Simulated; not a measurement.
# InSbC3: what a guessed cell relaxes into

Aim: relax a trial structure of InSbC3 and see where it ends.

Computed with an electronic-structure code (DFT PBE, scalar-relativistic, plane waves, PAW, unless a step's input says otherwise).

1 further run of the same task is left out (it didn't finish).

### Step 1. Starting point

It takes space group Pm-3m (No. 221, cubic). Conventional cell: a = 4.537 Å, b = 4.537 Å, c = 4.537 Å, α = 90.00°, β = 90.00°, γ = 90.00°. In (site symmetry m-3m) is surrounded by 6 C at 2.27 Å. Sb (site symmetry m-3m) has 12 C at 3.21 Å in its first shell of neighbours. Around C (site symmetry 4/mmm) lie 2 In at 2.27 Å and 4 Sb at 3.21 Å.

Structure file:

```cif
data_structure
_symmetry_space_group_name_H-M 'Pm-3m'
_symmetry_Int_Tables_number 221
_cell_length_a 4.5371
_cell_length_b 4.5371
_cell_length_c 4.5371
_cell_angle_alpha 90.000
_cell_angle_beta 90.000
_cell_angle_gamma 90.000
_cell_volume 93.40
loop_
_atom_site_label
_atom_site_type_symbol
_atom_site_symmetry_multiplicity
_atom_site_Wyckoff_symbol
_atom_site_fract_x
_atom_site_fract_y
_atom_site_fract_z
_atom_site_occupancy
In1 In 1 a 0.00000 0.00000 0.00000 1
Sb1 Sb 1 b 0.50000 0.50000 0.50000 1
C1 C 3 d 0.00000 0.50000 0.00000 1
```

The cell is invented: species swapped into a database cell of SrZrO3 (Pm-3m, No. 221), with Sb on the Sr sites, In on the Zr sites and C on the O sites. The dimensions are guesses.

### Step 2. Probe: one point on a coarse mesh

File input.yaml:

```yaml
crystal:
  lattice:
    - [4.53709697, 0.0, 0.0]
    - [0.0, 4.53709697, 0.0]
    - [0.0, 0.0, 4.53709697]
  atoms:
    - { symbol: In, position: [0.0, 0.0, 0.0] }
    - { symbol: Sb, position: [0.5, 0.5, 0.5] }
    - { symbol: C, position: [0.0, 0.5, 0.0] }
    - { symbol: C, position: [0.0, 0.0, 0.5] }
    - { symbol: C, position: [0.5, 0.0, 0.0] }
basis:
  ecutwfc: 420
kpoints:
  mp_grid: { grid: [4, 4, 4] }
hamiltonian:
  xc: pbe
scf:
  occupations: { method: gaussian, width: 0.1 }
  lower_state_search: "off"
output:
  forces: true
  stress: true
  eigenvalues: true
```

Launch:

```bash
dft run input.yaml --threads 1 --pin off --max-ram 2560MiB --backend cpu --events-out ev --progress --plain --runs-dir out
```

The log of the run, shortened:

```text
[...]
SCF converged after 7 iterations
Free energy (F): -12819.926615 eV
[...]
E sigma→0 (E₀):  -12819.910982 eV
Entropy (-TS):   -0.031266 eV (-6.253 meV/atom)
Fermi energy:    6.967525 eV
[...]
--- Forces (eV/Å), atoms counted from 1 ---
  atom   1  In    -0.00000000    -0.00000000    -0.00000000
  atom   2  Sb     0.00000000    -0.00000000    -0.00000000
  atom   3  C      0.00000000     0.00000000     0.00000000
  atom   4  C      0.00000000     0.00000000     0.00000000
  atom   5  C     -0.00000000    -0.00000000     0.00000000
[...]
--- Stress (GPa, compression-positive) ---
       -7.824318       0.000000       0.000000
       -0.000000      -7.824318       0.000000
        0.000000       0.000000      -7.824318
  P = ⅓ Tr σ = -7.8243 GPa (-78.243 kbar)
--- Band table (eV; the first three rows and the last of 10) ---
  k-point 0: bands = ["-22.4943", "-22.4943", "-22.4919", "-22.4919", "-22.4919", "-7.1560", "-7.1560", "-6.5645", "-6.5645", "-6.5645", "-5.1630", "-0.5522", "-0.3744", "-0.3744", "3.1383", "3.1383", "3.1383", "6.6326", "6.6326", "6.6326", "7.2260", "7.2260", "7.2260", "10.1083", "10.2392"]
[...]
```

It took 2.9 s on 1 thread of Intel Xeon Platinum 8259CL at 2.50GHz (Skylake/Cascade Lake), shared host; peak memory 0.35 GiB.

Read-out: pressure -7.8 GPa, largest force 0.00 eV/Å, gap on this mesh none (metal). A cheap, loose relaxation comes first.

[end of part 1 of 3]
